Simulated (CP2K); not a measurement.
# One shape, several levels: triplet SnO

Aim: a comparison of 3 runs (UHF/3-21G, PM3, PM6) of triplet SnO. 

Program for the calculation: CP2K 2026.2.

6 further runs of the same task are left out: 3 that didn't finish, 3 set aside as unsound or not needed.

## Step 1: The molecule

The species is SnO (2 atoms), meant as a triplet with charge 0. As SMILES of the parent species, `[O]=[Sn]`. The shape is that of a PBE0-D4/def2-TZVP optimisation. That shape belongs to the parent species and isn't relaxed for this state.

Bond lengths: O1–Sn2 1.818 Å.

## Step 2: The energy at UHF/3-21G (run 1)

The input, mol.inp:

```
&GLOBAL
   PROJECT_NAME mol
   RUN_TYPE ENERGY
   PRINT_LEVEL MEDIUM
&END

&FORCE_EVAL
   METHOD Quickstep
   &DFT
      BASIS_SET_FILE_NAME ./3_21g.basis
      POTENTIAL_FILE_NAME POTENTIAL
      MULTIPLICITY 3
      SPIN_POLARIZED T
      &QS
         METHOD GAPW
         EPS_DEFAULT 1.0E-10
      &END
      &MGRID
         CUTOFF 280
         REL_CUTOFF 50
         NGRIDS 4
      &END
      &POISSON
         PERIODIC NONE
         POISSON_SOLVER WAVELET
      &END
      &SCF
         SCF_GUESS ATOMIC
         EPS_SCF 1.0E-07
         MAX_SCF 150
         ADDED_MOS 3
         &DIAGONALIZATION
            ALGORITHM STANDARD
         &END
         &MIXING
            METHOD DIRECT_P_MIXING
            ALPHA 0.4
         &END
      &END
      &XC
         &XC_FUNCTIONAL NONE
         &END
         &HF
            FRACTION 1
            &SCREENING
               EPS_SCHWARZ 1.0E-10
            &END
            &MEMORY
               MAX_MEMORY 1050
            &END
         &END
      &END
      &PRINT
         &MOMENTS
            PERIODIC F
            REFERENCE COM
            MAX_MOMENT 1
         &END
         &MO ON
            ENERGIES T
            OCCUPATION_NUMBERS T
            NDIGITS 6
            &EACH
               QS_SCF 0
            &END
            ADD_LAST NUMERIC
         &END
         &LOWDIN ON
         &END
         &HIRSHFELD OFF
         &END
         &MO_MOLDEN ON
            NDIGITS 8
         &END
      &END
   &END
   &SUBSYS
      &CELL
         ABC 11.8 11.8 11.8
         PERIODIC NONE
      &END
      &COORD
         O      0.000000     0.000000    -0.007080
         Sn     0.000000     0.000000     1.810660
      &END
      &TOPOLOGY
         &CENTER_COORDINATES
         &END
      &END
      &KIND O
         BASIS_SET 3-21G
         POTENTIAL ALL
         LEBEDEV_GRID 194
         RADIAL_GRID 100
      &END
      &KIND Sn
         BASIS_SET 3-21G
         POTENTIAL ALL
         LEBEDEV_GRID 194
         RADIAL_GRID 100
         &POTENTIAL
            10 20 20
            0.50000000 0
         &END
      &END
   &END
&END
```

Started as:

```bash
$ OMP_NUM_THREADS=1 cp2k.psmp -i mol.inp -o mol.out
```

Log:

```text
CP2K| version string:                                       CP2K version 2026.2
[...]
 GLOBAL| Method name                                                        CP2K
[...]
 GLOBAL| Run type                                                         ENERGY
[...]
 DFT| Spin unrestricted (spin-polarized) Kohn-Sham calculation               UKS
 DFT| Multiplicity                                                             3
[...]
 DFT| Charge                                                                   0
[...]
 QS| Method:                                                                GAPW
[...]
 QS| Density cutoff [a.u.]:                                                140.0
[...]
 QS| Relative density cutoff [a.u.]:                                        25.0
[...]
                             - Atoms:                                          2
[...]
                             - Spherical basis functions:                     40
[...]
 Number of electrons:                                                         30
[...]
     1 P_Mix/Diag. 0.40E+00    2.0     0.26188012     -6070.6473903166 -6.07E+03
[...]
    27 DIIS/Diag.  0.10E-06    0.6     0.00000005     -6070.6381045324  1.82E-12
  *** SCF run converged in    27 steps ***
[...]
  Overlap energy of the core charge distribution:               0.00000008663331
  Self energy of the core charge distribution:              -1483.38407909725947
  Core Hamiltonian energy:                                  -5185.26936413648764
  Hartree energy:                                             194.27288619974803
  Exchange-correlation energy:                                  0.00000000000000
  Hartree-Fock Exchange energy:                              -166.97040159550727
[...]
  Ideal and single determinant S**2 :                    2.000000       2.012492
[...]
                     Mulliken Population Analysis
 #  Atom  Element  Kind  Atomic population (alpha,beta) Net charge  Spin moment
       1     O        1         4.781964     3.816781    -0.598744     0.965183
       2     Sn       2        25.218036    24.183219     0.598744     1.034817
 # Total charge and spin       30.000000    28.000000     0.000000     2.000000
[...]
  Dipole moment [Debye]
    X= -0.2645007E-07 Y= -0.2645923E-07 Z=  0.2128956E+01  Total=      2.1289557
 ENERGY| Total FORCE_EVAL ( QS ) energy [hartree]          -6070.638104532424222
[...]
```

Wall time 20 s (1 thread of Arm Neoverse V2, shared host); peak memory 0.73 GiB.

## Step 3: The energy at PM3 (run 2)

The input, job.inp:

```
&FORCE_EVAL
    METHOD QUICKSTEP
    &DFT
        MULTIPLICITY 3
        SPIN_POLARIZED T
        &QS
            METHOD PM3
            EPS_DEFAULT 1.0E-10
            &SE
                &COULOMB
                    CUTOFF [angstrom] 50
                    RC_RANGE [angstrom] 0
                &END COULOMB
                &EXCHANGE
                    CUTOFF [angstrom] 50
                    RC_RANGE [angstrom] 0
                &END EXCHANGE
            &END SE
        &END QS
        # cluster boundary conditions
        &POISSON
            PERIODIC NONE
            POISSON_SOLVER ANALYTIC
        &END POISSON
        &SCF
            SCF_GUESS ATOMIC
            EPS_SCF 1.0E-07
            MAX_SCF 30
            &OT
                MINIMIZER DIIS
                PRECONDITIONER FULL_ALL
            &END OT
            &OUTER_SCF
                EPS_SCF 1.0E-07
                MAX_SCF 5
            &END OUTER_SCF
        &END SCF
        # extra output
        &PRINT
            &MOMENTS
                PERIODIC F
                REFERENCE COM
                MAX_MOMENT 1
            &END MOMENTS
            &MO_CUBES
                NLUMO 1
                NHOMO -1
                WRITE_CUBE F
            &END MO_CUBES
            &HIRSHFELD OFF
            &END HIRSHFELD
        &END PRINT
    &END DFT
    &SUBSYS
        # vacuum box
        &CELL
            ABC 16 16 17.8
            PERIODIC NONE
        &END CELL
        &COORD
            O      0.000000     0.000000    -0.007080
            Sn     0.000000     0.000000     1.810660
        &END COORD
        &TOPOLOGY
            &CENTER_COORDINATES
            &END CENTER_COORDINATES
        &END TOPOLOGY
    &END SUBSYS
&END FORCE_EVAL

&GLOBAL
    PROJECT_NAME job
    RUN_TYPE ENERGY
    PRINT_LEVEL MEDIUM
&END GLOBAL
```

Started as:

```bash
$ OMP_NUM_THREADS=1 cp2k.psmp -i job.inp > job.out 2>&1
```

Log:

```text
CP2K| version string:                                       CP2K version 2026.2
[...]
 GLOBAL| Method name                                                        CP2K
[...]
 GLOBAL| Run type                                                         ENERGY
[...]
                             - Atoms:                                          2
[...]
                             - Spherical basis functions:                      8
[...]
 Number of electrons:                                                          6
[...]
     1 OT DIIS     0.15E+00    0.0     0.21922217       -12.8219187883 -1.28E+01
[...]
    16 OT DIIS     0.15E+00    0.0     0.00000008       -13.6668001923 -7.71E-13
  *** SCF run converged in    16 steps ***
  Core-core repulsion energy [eV]:                            165.65083290579798
  Core Hamiltonian energy [eV]:                              -608.27436874034561
  Two-electron integral energy [eV]:                          141.46197942129692
  Electronic energy [eV]:                                    -537.54337902969712
  Total energy [eV]:                                         -371.89254612389908
  Atomic reference energy [eV]:                               373.94359605778999
  Heat of formation [kcal/mol]:                                47.29833885354254
[...]
 SE_DIPOLE| Moment [Debye]         -0.00000345       0.00000150      -3.40104034
 SE_DIPOLE| Derivative [a.u.]       0.00000000       0.00000000       0.00000000
 *** WARNING in qs_scf_post_se.F:140 :: Printing of MO cube files not ***
 *** implemented for Semi-Empirical method.                           ***
 ENERGY| Total FORCE_EVAL ( QS ) energy [hartree]            -13.666800192313465
[...]
```

It took 0.64 s on 1 thread of Arm Neoverse V2, shared host.

## Step 4: The energy at PM6 (run 3)

The input, mol.inp:

```
&GLOBAL
  PROJECT mol
  RUN_TYPE ENERGY
  PRINT_LEVEL MEDIUM
&END GLOBAL
&FORCE_EVAL
  METHOD QUICKSTEP
  &DFT
    MULTIPLICITY 3
    UKS T
    ! Quickstep
    &QS
      METHOD PM6
      EPS_DEFAULT 1.0E-10
      &SE
        &COULOMB
          CUTOFF [angstrom] 50
          RC_RANGE [angstrom] 0
        &END COULOMB
        &EXCHANGE
          CUTOFF [angstrom] 50
          RC_RANGE [angstrom] 0
        &END EXCHANGE
      &END SE
    &END QS
    &POISSON
      PERIODIC NONE
      POISSON_SOLVER ANALYTIC
    &END POISSON
    ! SCF settings
    &SCF
      SCF_GUESS ATOMIC
      EPS_SCF 1.0E-06
      MAX_SCF 80
      ADDED_MOS 2
      &DIAGONALIZATION
        ALGORITHM STANDARD
      &END DIAGONALIZATION
      &MIXING
        METHOD DIRECT_P_MIXING
        ALPHA 0.4
      &END MIXING
    &END SCF
    ! extra output
    &PRINT
      &MOMENTS
        PERIODIC F
        REFERENCE COM
        MAX_MOMENT 1
      &END MOMENTS
      &MO ON
        ENERGIES T
        OCCUPATION_NUMBERS T
        NDIGITS 6
        &EACH
          QS_SCF 0
        &END EACH
        ADD_LAST NUMERIC
      &END MO
      &HIRSHFELD OFF
      &END HIRSHFELD
    &END PRINT
  &END DFT
  ! structure
  &SUBSYS
    ! vacuum box
    &CELL
      ABC 12 12 13.8
      PERIODIC NONE
    &END CELL
    &COORD
      O      0.000000     0.000000    -0.007080
      Sn     0.000000     0.000000     1.810660
    &END COORD
    &TOPOLOGY
      &CENTER_COORDINATES
      &END CENTER_COORDINATES
    &END TOPOLOGY
  &END SUBSYS
&END FORCE_EVAL
```

Started as:

```bash
$ OMP_NUM_THREADS=1 cp2k.psmp -i mol.inp > mol.out 2>&1
```

Log:

```text
CP2K| version string:                                       CP2K version 2026.2
[...]
 GLOBAL| Method name                                                        CP2K
[...]
 GLOBAL| Run type                                                         ENERGY
[...]
                             - Atoms:                                          2
[...]
                             - Spherical basis functions:                      8
[...]
 Number of electrons:                                                          6
[...]
     1 P_Mix/Diag. 0.40E+00    0.0     0.50000000       -11.8866332030 -1.19E+01
[...]
    20 DIIS/Diag.  0.34E-06    0.0     0.00000069       -13.2529823691 -1.00E-11
  *** SCF run converged in    20 steps ***
  Core-core repulsion energy [eV]:                            152.90007431455325
  Core Hamiltonian energy [eV]:                              -604.88925646177449
  Two-electron integral energy [eV]:                          182.71438331541790
  Electronic energy [eV]:                                    -513.53206480406550
  Total energy [eV]:                                         -360.63199048951225
  Atomic reference energy [eV]:                               364.18024205779000
  Heat of formation [kcal/mol]:                                81.82463149283058
[...]
 SE_DIPOLE| Moment [Debye]          0.00000000       0.00000000      -4.24841181
 SE_DIPOLE| Derivative [a.u.]       0.00000000       0.00000000       0.00000000
 ENERGY| Total FORCE_EVAL ( QS ) energy [hartree]            -13.252982369091153
[...]
```

Wall time 0.22 s (1 thread of Arm Neoverse V2, shared host).

## Step 5: Overview of the runs

| run | level | scheme | iteration cap | energy (Eh) | dipole moment (D) | HOMO energy (eV) | LUMO energy (eV) | wall time |
| --- | --- | --- | --- | --- | --- | --- | --- | --- |
| 1 | UHF/3-21G | GAPW | 150 | -6070.638105 | 2.13 | -6.33 | 0.31 | 20 s |
| 2 | PM3 | – | 30 | -13.666800 | 3.40 | – | – | 0.64 s |
| 3 | PM6 | – | 80 | -13.252982 | 4.25 | -6.31 | -3.60 | 0.22 s |

## Step 6: What came out

| quantity | value |
| --- | --- |
| run 3: total energy | -13.25298 Eh |
| run 3: dipole moment | 4.25 D |
| run 3: HOMO energy (highest over α and β) | -6.31 eV |
| run 3: LUMO energy (lowest over α and β) | -3.60 eV |
| run 3: heat of formation | 81.8 kcal/mol |

What this shows: The dipole moment (its size) runs from 2.13 D (UHF/3-21G) to 4.25 D (PM6). The two ends differ in method and basis and Hamiltonian. In run 1 relativity is left out where basis or elements ask for it. Force-field and semi-empirical energies have zeros of their own, so their totals don't compare. All runs together took 21 s, the longest 20 s.
